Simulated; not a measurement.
# SrMg3: a trial structure relaxed

Where does SrMg3 go from the start given, A15 type (Pm-3n, No. 223)?

Method: DFT PBE, scalar-relativistic, plane waves, PAW.

### 1 The system as given

It takes space group Pm-3n (No. 223, cubic). Conventional cell: a = 6.141 Å, b = 6.141 Å, c = 6.141 Å, α = 90.00°, β = 90.00°, γ = 90.00°. Sr (site symmetry m-3) is surrounded by 12 Mg at 3.43 Å. Mg (site symmetry -4m2) has 2 Mg at 3.07 Å and 4 Sr at 3.43 Å as nearest neighbours.

Coordinates:

```cif
data_structure
_symmetry_space_group_name_H-M 'P 1'
_symmetry_Int_Tables_number 1
_cell_length_a 6.1409
_cell_length_b 6.1409
_cell_length_c 6.1409
_cell_angle_alpha 90.000
_cell_angle_beta 90.000
_cell_angle_gamma 90.000
_cell_volume 231.58
loop_
_atom_site_label
_atom_site_type_symbol
_atom_site_fract_x
_atom_site_fract_y
_atom_site_fract_z
_atom_site_occupancy
Sr1 Sr 0.00000 0.00000 0.00000 1
Sr2 Sr 0.50000 0.50000 0.50000 1
Mg1 Mg 0.00000 0.50000 0.25000 1
Mg2 Mg 0.00000 0.50000 0.75000 1
Mg3 Mg 0.25000 0.00000 0.50000 1
Mg4 Mg 0.75000 0.00000 0.50000 1
Mg5 Mg 0.50000 0.75000 0.00000 1
Mg6 Mg 0.50000 0.25000 0.00000 1
```

### 2 Quick check of gap, pressure and forces

input.yaml reads:

```yaml
crystal:
  lattice:
    - [6.140913809, 0.0, 0.0]
    - [0.0, 6.140913809, 0.0]
    - [0.0, 0.0, 6.140913809]
  atoms:
    - { symbol: Sr, position: [0.0, 0.0, 0.0] }
    - { symbol: Sr, position: [0.5, 0.5, 0.5] }
    - { symbol: Mg, position: [0.0, 0.5, 0.25] }
    - { symbol: Mg, position: [0.0, 0.5, 0.75] }
    - { symbol: Mg, position: [0.25, 0.0, 0.5] }
    - { symbol: Mg, position: [0.75, 0.0, 0.5] }
    - { symbol: Mg, position: [0.5, 0.75, 0.0] }
    - { symbol: Mg, position: [0.5, 0.25, 0.0] }
basis:
  ecutwfc: 420
kpoints:
  mp_grid: { grid: [4, 4, 4] }
hamiltonian:
  xc: pbe
scf:
  occupations: { method: gaussian, width: 0.1 }
  lower_state_search: "off"
output:
  forces: true
  stress: true
  eigenvalues: true
```

The run is started by

```bash
dft run input.yaml --threads 1 --pin off --max-ram 2560MiB --backend cpu --events-out ev --progress --plain --runs-dir out
```

What it wrote, cut to the lines that bear on the results:

```text
Warning: RAYON_NUM_THREADS=1 ignored (pool sized by the plan → 1); use --threads N
[...]
Pseudopotentials: kind: paw
Pseudopotential: Sr, paw, valence charge 10, recommended cutoff 420 eV (normal), Sr.paw
Pseudopotential: Mg, paw, valence charge 10, recommended cutoff 420 eV (normal), Mg.paw
Functional definition: PBE
[...]
Crystal: 8 atoms, lattice volume = 231.579 Å³
Basis set: ecut = 420 eV, 4553 PW (Γ), exchange–correlation on 90×90×90 points (8 copies of the dense FFT grid, shifted against one another)
Bands: 48, of which v1, the nominal top of the filled ones, is band 40 counted from 1 (39 counted from 0)
Symmetry: 48 space group operations
Space group: Pm-3n (ITA 223), of the structure as read, at distance tolerance 6.1e-5 Å
k-points: 10 of 64
[...]
SCF iter   1: F=—  HF=-18630.468965 eV  |F-HF|=—  |Δ(HF+E_count)|=         —  Δρ=1.78e-3  dr2=1.24e-2  ethr=1.77e-3  ⟨swp⟩=10.8  Hψ=2548  notcnv=0
[...]
SCF iter   6: F=-18630.468664 eV  HF=-18630.468664 eV  |F-HF|=2.64e-8  |Δ(HF+E_count)|=   7.85e-8  Δρ=6.67e-6  dr2=9.77e-8  ethr=1.25e-10  ⟨swp⟩=10.4  Hψ=2326  notcnv=0
[...]
SCF converged after 6 iterations
Free energy (F): -18630.468664 eV
[...]
E sigma→0 (E₀):  -18630.453781 eV
Entropy (-TS):   -0.029767 eV (-3.721 meV/atom)
Fermi energy:    5.677286 eV
[...]
--- Forces (eV/Å), atoms counted from 1 ---
  atom   1  Sr     0.00000000     0.00000000     0.00000000
  atom   2  Sr     0.00000000     0.00000000     0.00000000
  atom   3  Mg    -0.00000000    -0.00000000    -0.00000000
  atom   4  Mg    -0.00000000     0.00000000     0.00000000
  atom   5  Mg     0.00000000    -0.00000000     0.00000000
  atom   6  Mg    -0.00000000     0.00000000     0.00000000
  atom   7  Mg     0.00000000     0.00000000    -0.00000000
  atom   8  Mg    -0.00000000    -0.00000000     0.00000000
[...]
--- Stress (GPa, compression-positive) ---
        1.375873      -0.000000       0.000000
        0.000000       1.375873      -0.000000
        0.000000       0.000000       1.375873
  P = ⅓ Tr σ = 1.3759 GPa (13.759 kbar)
--- Band table (eV; the first three rows and the last of 10) ---
[...]
```

It took 5.1 s on 1 thread of Arm Neoverse V2, shared host; peak memory 0.43 GiB.

The probe gives pressure 1.4 GPa, largest force 0.00 eV/Å, gap on this mesh none (metal). By this gap the next run takes a mesh of 6×6×6.

### 3 Relaxing cell and atoms

Changes to input.yaml since step 2:

```diff
@@ -17,3 +17,3 @@
 kpoints:
-  mp_grid: { grid: [4, 4, 4] }
+  mp_grid: { grid: [6, 6, 6] }
 hamiltonian:
@@ -22,3 +22,2 @@
   occupations: { method: gaussian, width: 0.1 }
-  lower_state_search: "off"
 output:
@@ -27 +26,10 @@
   eigenvalues: true
+  write_density: true
+  write_potential: true
+  elf: true
+  volumetric_format: npy
+relax:
+  adjacent_minimum: "off"
+  f_tol: 0.01
+  max_steps: 80
+  cell: { stress_tol: 0.05 }
```

The run is started by

```bash
dft run input.yaml --threads 1 --pin off --max-ram 2560MiB --backend cpu --events-out ev --progress --plain --runs-dir out
```

What it wrote:

```text
Warning: RAYON_NUM_THREADS=1 ignored (pool sized by the plan → 1); use --threads N
Engine: dft, aarch64-unknown-linux-gnu
Pseudopotentials: kind: paw
Pseudopotential: Sr, paw, valence charge 10, recommended cutoff 420 eV (normal), Sr.paw
Pseudopotential: Mg, paw, valence charge 10, recommended cutoff 420 eV (normal), Mg.paw
Functional definition: PBE
  parameter kappa = 0.804
  parameter beta = 0.06672455060314922
  exchange = pbe_x(kappa = kappa, mu = beta*pi^2/3)
  correlation = pbe_c(beta = beta)
Crystal: 8 atoms, lattice volume = 231.579 Å³
Basis set: ecut = 420 eV, 4553 PW (Γ), exchange–correlation on 90×90×90 points (8 copies of the dense FFT grid, shifted against one another)
Bands: 48, of which v1, the nominal top of the filled ones, is band 40 counted from 1 (39 counted from 0)
Symmetry: 48 space group operations
Space group: Pm-3n (ITA 223), of the structure as read, at distance tolerance 6.1e-5 Å
k-points: 20 of 216
Non-local potential: Sr, projectors of the file, l = 0: 3, l = 1: 2, l = 2: 2
Non-local potential: Mg, projectors of the file, l = 0: 3, l = 1: 2, l = 2: 1
PAW form: soft (Blöchl's): semilocal exchange-correlation on the pseudo side does not see the compensation charge
PAW one-centre angular grid: Sr, 110 points (default); XC on 64 Gauss nodes
PAW one-centre angular grid: Mg, 110 points (default); XC on 64 Gauss nodes
Initial density: superposition of atomic densities (neutral atoms: chi_scale 0, normalization atom), corrected by the library's trained network
Initial wavefunctions: pseudopotential atomic-orbital guess
Functional: x = pbe(κ = 0.804, μ = 0.2195149727645171), c = pbe(β = 0.06672455060314922)
SCF iter   1: F=—  HF=-18630.465090 eV  |F-HF|=—  |Δ(HF+E_count)|=         —  Δρ=1.52e-3  dr2=9.69e-3  ethr=1.77e-3  ⟨swp⟩=10.6  Hψ=5012  notcnv=0
preconditioner: auto → Kerker (q_TF=auto, 2.285 Å⁻¹)  [metal: Δε(μ)=0.052 eV  Ē_g=3.615 eV  σ=0.100 eV  W_gap=0.27  n_scr=32 (ndim 8)  ℏωp=9.8 eV  f_vac=0.000  D(μ)=4.47/eV (n_scr^D=26)]
SCF iter   2: F=—  HF=-18630.466094 eV  |F-HF|=—  |Δ(HF+E_count)|=   1.00e-3  Δρ=1.04e-3  dr2=4.49e-3  ethr=1.21e-5  ⟨swp⟩=2.5  Hψ=1322  notcnv=0  defer=1
SCF iter   3: F=—  HF=-18630.465177 eV  |F-HF|=—  |Δ(HF+E_count)|=   9.17e-4  Δρ=2.44e-4  dr2=1.84e-4  ethr=5.61e-6  ⟨swp⟩=2.0  Hψ=1187  notcnv=0  defer=1
SCF iter   4: F=—  HF=-18630.465149 eV  |F-HF|=—  |Δ(HF+E_count)|=   2.87e-5  Δρ=7.00e-5  dr2=8.79e-6  ethr=2.30e-7  ⟨swp⟩=3.0  Hψ=1661  notcnv=0  defer=1
SCF iter   5: F=—  HF=-18630.465086 eV  |F-HF|=—  |Δ(HF+E_count)|=   6.31e-5  Δρ=1.61e-5  dr2=4.59e-7  ethr=1.10e-8  ⟨swp⟩=3.0  Hψ=1837  notcnv=0  defer=1
SCF iter   6: F=-18630.465086 eV  HF=-18630.465086 eV  |F-HF|=1.97e-8  |Δ(HF+E_count)|=   1.17e-7  Δρ=5.93e-6  dr2=8.22e-8  ethr=1.25e-10  ⟨swp⟩=15.4  Hψ=7782  notcnv=0
SCF 1 converged in 6 iterations: F = -18630.465086 eV  dr2 = 8.22e-8
relax step   1: F+E_penalty+E_count = -18630.46508565 eV  Δ(F+E_penalty+E_count) = +0.000e0 eV  max|allowed force component| = 3.108e-18 eV/Å  Δτ_max = 0.0000 Å  P = +1.327 GPa  Ω = 231.579 Å³  (6 SCF iters, dr2 threshold 1.00e-7 eV, accepted)
Crystal: 8 atoms, lattice volume = 240.279 Å³
Basis set: ecut = 420 eV, 4697 PW (Γ), exchange–correlation on 90×90×90 points (8 copies of the dense FFT grid, shifted against one another)
Initial density: handed on by an earlier stage of this run
Initial wavefunctions: those handed on with the density
iter 1 solved again at ethr=3.58e-6 eV; its pass at ethr=3.10e-3 eV (dr2=2.86e-3 eV) is discarded
SCF iter   1: F=—  HF=-18630.512529 eV  |F-HF|=—  |Δ(HF+E_count)|=         —  Δρ=6.53e-4  dr2=2.80e-3  ethr=3.58e-6  ⟨swp⟩=2.1  Hψ=4658  notcnv=0
preconditioner: auto → Kerker (q_TF=auto, 2.271 Å⁻¹)  [metal: Δε(μ)=0.095 eV  Ē_g=3.550 eV  σ=0.100 eV  W_gap=0.50  n_scr=56 (ndim 8)  ℏωp=9.6 eV  f_vac=0.000  D(μ)=4.50/eV (n_scr^D=26)]
SCF iter   2: F=—  HF=-18630.511918 eV  |F-HF|=—  |Δ(HF+E_count)|=   6.11e-4  Δρ=4.60e-4  dr2=1.50e-3  ethr=3.50e-6  ⟨swp⟩=1.0  Hψ=960  notcnv=0
preconditioner: auto → Resta (q_TF=auto, 2.271 Å⁻¹)  ε∞=8.3  [insulator: Δε(μ)=0.096 eV  Ē_g=3.548 eV  σ=0.100 eV  W_gap=0.50  n_scr=56 (ndim 8)  ℏωp=9.6 eV  f_vac=0.000  D(μ)=4.50/eV (n_scr^D=26)  ε∞_Penn≈8.3]
SCF iter   3: F=—  HF=-18630.511308 eV  |F-HF|=—  |Δ(HF+E_count)|=   6.10e-4  Δρ=7.78e-5  dr2=3.92e-5  ethr=1.88e-6  ⟨swp⟩=2.0  Hψ=1126  notcnv=0
SCF iter   4: F=—  HF=-18630.511240 eV  |F-HF|=—  |Δ(HF+E_count)|=   6.73e-5  Δρ=1.80e-5  dr2=7.39e-7  ethr=1.00e-9  ⟨swp⟩=13.2  Hψ=8722  notcnv=0
SCF iter   5: F=-18630.511240 eV  HF=-18630.511240 eV  |F-HF|=1.68e-8  |Δ(HF+E_count)|=   7.90e-8  Δρ=4.65e-6  dr2=7.38e-8  ethr=9.24e-10  ⟨swp⟩=7.7  Hψ=6754  notcnv=0
SCF 2 converged in 5 iterations: F = -18630.511240 eV  dr2 = 7.38e-8
relax step   2: F+E_penalty+E_count = -18630.51124029 eV  Δ(F+E_penalty+E_count) = -4.615e-2 eV  max|allowed force component| = 1.341e-17 eV/Å  Δτ_max = 0.0000 Å  P = +0.404 GPa  Ω = 240.279 Å³  energy of the carried Pulay correction = -1.594e-4 eV  (5 SCF iters, dr2 threshold 8.00e-7 eV, accepted)
Crystal: 8 atoms, lattice volume = 244.288 Å³
Basis set: ecut = 420 eV, 4801 PW (Γ), exchange–correlation on 90×90×90 points (8 copies of the dense FFT grid, shifted against one another)
iter 1 solved again at ethr=9.33e-7 eV; its pass at ethr=3.10e-3 eV (dr2=7.47e-4 eV) is discarded
SCF iter   1: F=—  HF=-18630.516764 eV  |F-HF|=—  |Δ(HF+E_count)|=         —  Δρ=2.78e-4  dr2=5.36e-4  ethr=9.33e-7  ⟨swp⟩=2.8  Hψ=4858  notcnv=0
preconditioner: auto → Kerker (q_TF=auto, 2.265 Å⁻¹)  [metal: Δε(μ)=0.084 eV  Ē_g=3.517 eV  σ=0.100 eV  W_gap=0.45  n_scr=56 (ndim 8)  ℏωp=9.5 eV  f_vac=0.000  D(μ)=4.49/eV (n_scr^D=26)]
SCF iter   2: F=—  HF=-18630.516655 eV  |F-HF|=—  |Δ(HF+E_count)|=   1.09e-4  Δρ=1.97e-4  dr2=2.89e-4  ethr=6.70e-7  ⟨swp⟩=1.1  Hψ=962  notcnv=0
SCF iter   3: F=—  HF=-18630.516477 eV  |F-HF|=—  |Δ(HF+E_count)|=   1.78e-4  Δρ=3.57e-5  dr2=8.59e-6  ethr=3.62e-7  ⟨swp⟩=2.0  Hψ=1126  notcnv=0
SCF iter   4: F=-18630.516475 eV  HF=-18630.516475 eV  |F-HF|=3.77e-8  |Δ(HF+E_count)|=   1.84e-6  Δρ=7.67e-6  dr2=1.99e-7  ethr=5.09e-10  ⟨swp⟩=12.2  Hψ=8135  notcnv=0
SCF 3 converged in 4 iterations: F = -18630.516475 eV  dr2 = 1.99e-7
relax step   3: F+E_penalty+E_count = -18630.51647497 eV  Δ(F+E_penalty+E_count) = -5.235e-3 eV  max|allowed force component| = 1.756e-17 eV/Å  Δτ_max = 0.0000 Å  P = +0.025 GPa  Ω = 244.288 Å³  energy of the carried Pulay correction = -2.308e-4 eV  (4 SCF iters, dr2 threshold 4.07e-7 eV, accepted)
Initial wavefunctions: pseudopotential atomic-orbital guess (no wavefunctions were taken with the density)
iter 1 solved again at ethr=1.60e-7 eV; its pass at ethr=3.10e-3 eV (dr2=1.28e-4 eV) is discarded
SCF iter   1: F=—  HF=-18630.516729 eV  |F-HF|=—  |Δ(HF+E_count)|=         —  Δρ=5.64e-5  dr2=4.58e-7  ethr=1.60e-7  ⟨swp⟩=4.2  Hψ=7529  notcnv=0
preconditioner: auto → Kerker (q_TF=auto, 2.265 Å⁻¹)  [metal: Δε(μ)=0.085 eV  Ē_g=3.514 eV  σ=0.100 eV  W_gap=0.45  n_scr=56 (ndim 8)  ℏωp=9.5 eV  f_vac=0.000  D(μ)=4.48/eV (n_scr^D=26)]
SCF iter   2: F=—  HF=-18630.516709 eV  |F-HF|=—  |Δ(HF+E_count)|=   2.02e-5  Δρ=2.87e-5  dr2=1.72e-7  ethr=5.72e-10  ⟨swp⟩=3.0  Hψ=1723  notcnv=0
SCF iter   3: F=—  HF=-18630.516719 eV  |F-HF|=—  |Δ(HF+E_count)|=   1.00e-5  Δρ=2.00e-6  dr2=1.41e-8  ethr=2.15e-10  ⟨swp⟩=2.0  Hψ=1123  notcnv=0
SCF iter   4: F=—  HF=-18630.516719 eV  |F-HF|=—  |Δ(HF+E_count)|=   1.96e-9  Δρ=1.11e-6  dr2=2.20e-9  ethr=1.76e-11  ⟨swp⟩=2.9  Hψ=1783  notcnv=0
SCF iter   5: F=—  HF=-18630.516719 eV  |F-HF|=—  |Δ(HF+E_count)|=   9.52e-9  Δρ=1.68e-7  dr2=9.83e-11  ethr=2.75e-12  ⟨swp⟩=3.0  Hψ=1751  notcnv=0
SCF iter   6: F=-18630.516719 eV  HF=-18630.516719 eV  |F-HF|=0.00e0  |Δ(HF+E_count)|=  2.91e-11  Δρ=5.19e-8  dr2=3.23e-12  ethr=1.00e-12  ⟨swp⟩=8.7  Hψ=4786  notcnv=0
SCF 4 converged in 6 iterations: F = -18630.516719 eV  dr2 = 3.23e-12
relax step   4: F+E_penalty+E_count = -18630.51671861 eV  Δ(F+E_penalty+E_count) = -2.436e-4 eV  max|allowed force component| = 1.164e-17 eV/Å  Δτ_max = 0.0000 Å  P = +0.026 GPa  Ω = 244.288 Å³  stress off target by 2.57e-2 GPa  SCF on the basis re-selected at this cell (its energy is not comparable with the rows above)  (6 SCF iters)
basis re-selected at this cell: Δ(F+E_penalty+E_count) = -2.436e-4 eV, ΔP = +0.001 GPa vs the last step (what re-selecting the basis moved, of the pressure what is left beyond the Pulay correction that the steps carried, after the strain that the cell walked since its last selection, with what the two solves' SCF thresholds leave and, on support functions, any second-order correction that the steps lacked; it is no measure of the basis error at this ecutwfc). This SCF's stress stands 2.57e-2 GPa from its target on what of the cell is left free (relax.cell.stress_tol is 5.00e-2 GPa) and its largest allowed force component is 1.16e-17 eV/Å (relax.f_tol is 1.00e-2 eV/Å): within both
SCF converged after 6 iterations
Free energy (F): -18630.516719 eV
Harris-Foulkes:  -18630.516719 eV  (|F-HF|=0.00e0)
Internal energy: -18630.494307 eV  (E = F + TS)
E sigma→0 (E₀):  -18630.505513 eV
Entropy (-TS):   -0.022412 eV (-2.801 meV/atom)
Fermi energy:    5.280467 eV
--- Per-component energies (eV) ---
  E_band       = -2426.714040
  E_kinetic    = 933.550737
  E_local      = -11603.277306  (includes V_loc(G=0)·N_el)
  E_nonlocal   = 981.108914
  E_hartree    = 4027.852919
  E_xc         = -512.484201
  E_vxc        = -537.924513  (∫ρ·V_xc dr)
  E_paw        = -7146.847388  (= ΣΔE_a)
  E_vpaw       = -255.877762  (= ΣTr[D̂ρ^β])
  E_aug_tail   = -0.000021  (compensation charges beyond the density's cutoff)
  E_ewald      = -5310.397960
  E_smearing   = -0.022412  (= −TS)
  E_closure    = -0.000000  (closes the sum)
  Σ components = -18630.516719   (vs F -18630.516719, Δ=0.00e0)
--- Forces (eV/Å), atoms counted from 1 ---
  atom   1  Sr    -0.00000000    -0.00000000     0.00000000
  atom   2  Sr     0.00000000    -0.00000000    -0.00000000
  atom   3  Mg     0.00000000     0.00000000    -0.00000000
  atom   4  Mg     0.00000000     0.00000000     0.00000000
  atom   5  Mg     0.00000000    -0.00000000    -0.00000000
  atom   6  Mg    -0.00000000     0.00000000     0.00000000
  atom   7  Mg    -0.00000000    -0.00000000    -0.00000000
  atom   8  Mg     0.00000000    -0.00000000     0.00000000
  max |Σ_I F_I| component: 4.05e-18 eV/Å
--- Stress (GPa, compression-positive) ---
        0.025739       0.000000       0.000000
        0.000000       0.025739       0.000000
        0.000000       0.000000       0.025739
  P = ⅓ Tr σ = 0.0257 GPa (0.257 kbar)
--- Band table (eV; the first three rows and the last of 20) ---
  k-point 0: bands = ["-70.8586", "-70.8585", "-70.8585", "-70.8573", "-70.8573", "-70.8573", "-37.6234", "-37.6234", "-37.6225", "-37.6170", "-37.6170", "-37.6170", "-37.6149", "-37.6149", "-37.6149", "-37.6144", "-37.6144", "-37.6144", "-37.6138", "-37.6138", "-37.6138", "-37.6025", "-37.6025", "-37.6025", "-30.5182", "-30.5175", "-12.5836", "-12.5836", "-12.5836", "-12.5711", "-12.5711", "-12.5711", "-0.2878", "2.5872", "2.5872", "3.9309", "3.9309", "3.9309", "4.8665", "5.5348", "5.5348", "5.7597", "5.7597", "5.7597", "7.0844", "7.0844", "7.0844", "8.0123"]
  k-point 1: bands = ["-70.8586", "-70.8585", "-70.8584", "-70.8574", "-70.8573", "-70.8573", "-37.6233", "-37.6230", "-37.6216", "-37.6169", "-37.6169", "-37.6168", "-37.6150", "-37.6149", "-37.6149", "-37.6143", "-37.6143", "-37.6143", "-37.6138", "-37.6138", "-37.6138", "-37.6039", "-37.6025", "-37.6025", "-30.5181", "-30.5175", "-12.5834", "-12.5827", "-12.5827", "-12.5727", "-12.5719", "-12.5719", "-0.1687", "2.2039", "2.6895", "3.9582", "3.9833", "3.9833", "4.9833", "5.3978", "5.3978", "5.4574", "5.6167", "5.8496", "7.5543", "7.5543", "7.5881", "7.7026"]
  k-point 2: bands = ["-70.8586", "-70.8585", "-70.8582", "-70.8576", "-70.8573", "-70.8573", "-37.6233", "-37.6230", "-37.6179", "-37.6168", "-37.6168", "-37.6164", "-37.6154", "-37.6150", "-37.6150", "-37.6142", "-37.6142", "-37.6142", "-37.6139", "-37.6139", "-37.6139", "-37.6076", "-37.6025", "-37.6025", "-30.5180", "-30.5176", "-12.5826", "-12.5803", "-12.5803", "-12.5764", "-12.5741", "-12.5741", "0.1809", "1.4537", "2.9944", "4.1469", "4.1469", "4.1733", "4.3603", "4.8645", "4.8645", "5.6669", "6.1159", "6.3402", "6.6906", "7.1091", "8.0201", "8.0201"]
  k-point 19: bands = ["-70.8579", "-70.8579", "-70.8579", "-70.8579", "-70.8579", "-70.8579", "-37.6163", "-37.6163", "-37.6151", "-37.6151", "-37.6151", "-37.6151", "-37.6151", "-37.6151", "-37.6144", "-37.6144", "-37.6144", "-37.6144", "-37.6126", "-37.6126", "-37.6126", "-37.6126", "-37.6126", "-37.6126", "-30.5177", "-30.5177", "-12.5796", "-12.5796", "-12.5796", "-12.5796", "-12.5796", "-12.5796", "2.4174", "2.4174", "2.4174", "2.4174", "2.4174", "2.4174", "3.5913", "3.5913", "7.0961", "7.0961", "7.0961", "7.0961", "7.8578", "7.8578", "7.8578", "7.8578"]
--- Relaxed structure (3 steps of the walk, 3 accepted, 1 SCFs on fresh bases) ---
  F+E_penalty+E_count = -18630.51671861 eV   max|allowed force component| = 1.164e-17 eV/Å   (the final SCF, on the basis selected at the relaxed cell)
  cell:  # Å, volume = 244.2881 Å³
    - [6.251257925712693, 6.419766481290785e-34, 1.0271626370065257e-33]
    - [6.419766481290785e-34, 6.251257925712693, 0.0]
    - [7.7037197775489426e-34, 0.0, 6.251257925712693]
  atoms:
    - { symbol: Sr, position: [5.588446086071163e-35, 7.252524843889212e-35, 1.004572697971141e-35] }
    - { symbol: Sr, position: [0.5, 0.5, 0.5] }
    - { symbol: Mg, position: [-4.7349676556810486e-35, 0.5, 0.25] }
    - { symbol: Mg, position: [1.000489069117581e-36, 0.5, 0.75] }
    - { symbol: Mg, position: [0.25, 1.7445262462328104e-34, 0.5] }
    - { symbol: Mg, position: [0.75, 1.6922557969074824e-34, 0.5] }
    - { symbol: Mg, position: [0.5, 0.75, -5.6354078178868914e-36] }
    - { symbol: Mg, position: [0.5, 0.25, -5.6354078178868914e-36] }
```

Run time: 53 s. Hardware: 1 thread of Arm Neoverse V2, shared host; peak memory 0.51 GiB.

The steps of the relaxation:

| step | energy from step 1 (eV/cell) | largest force component (eV/Å) | pressure (GPa) | volume (Å³) |
| --- | --- | --- | --- | --- |
| 1 | 0.0000 | 0.0000 | 1.33 | 231.58 |
| 2 | -0.0462 | 0.0000 | 0.40 | 240.28 |
| 3 | -0.0514 | 0.0000 | 0.03 | 244.29 |
| 4 | -0.0516 | 0.0000 | 0.03 | 244.29 |

Step 1 is the start. Step 4 repeats the geometry before it on a plane-wave basis chosen anew for that cell, so its energy need not be comparable with the rows above.

|  | before | after | change |
| --- | --- | --- | --- |
| a (Å) | 6.141 | 6.251 | +1.8 % |
| b (Å) | 6.141 | 6.251 | +1.8 % |
| c (Å) | 6.141 | 6.251 | +1.8 % |
| volume (Å³/atom) | 28.95 | 30.54 | +5.5 % |
| shortest distance (Å) | 3.070 | 3.126 | +1.8 % |
| space group (0.01 Å) | Pm-3n | Pm-3n | same |

The run keeps the 48 symmetry operations of the start, so it could not have lowered the symmetry.

Density in a lattice plane of the grid's cell (edges 6.25 and 6.25 Å, at 0.000 of the third edge), which holds Sr and Mg.

Ten even steps from '0' (0.06 e/Å³) to '9' (31.42 e/Å³):
```
000000000000000000000000
000000000000000000000000
000000000000000000000000
000000000000000000000000
000000000000000000000000
000000000000000000000000
000000000000000000000000
000000000000000000000000
000002420000000002420000
000016961000000016961000
000002420000000002420000
000000000000000000000000
000000000000000000000000
000000000000000000000000
000000000000000000000000
000000000000000000000000
000000000000000000000000
000000000000000000000000
000000000000000000000000
000000000000000000000000
```
Columns run along the first of these edges and rows up along the second, over one cell in 24 and 20 even steps from the bottom left corner. Atoms in the plane (fractional): Sr at (0.00, 0.00), Mg at (0.25, 0.50), Mg at (0.75, 0.50).

ELF in the same plane.

Ten even steps from '0' (0.00) to '9' (0.85):
```
469961125677777652116996
999831135667776653113899
886311235566666553211368
221012345555555554321012
011134555554445555543111
334443334555555543334443
665310001356665310001356
763013331036763013331036
762034443026762034443026
751143234115751143234115
762034443026762034443026
763013331036763013331036
665310001356665310001356
334443334555555543334443
011134555554445555543111
221012345555555554321012
886311235566666553211368
999831135667776653113899
469961125677777652116996
028972025777777752027982
```
Columns run along the first of these edges and rows up along the second, over one cell in 24 and 20 even steps from the bottom left corner. Atoms in the plane (fractional): Sr at (0.00, 0.00), Mg at (0.25, 0.50), Mg at (0.75, 0.50).

Both are smooth fields of the valence electrons: close to the nuclei they are not physical.

Outside the cores ELF peaks at 0.68 on the Mg–Mg line, 1.6 Å from Mg; 0.57 beside Mg, off the lines to its neighbours, 1.7 Å from Mg.

(Part 1 of 2 ends here.)
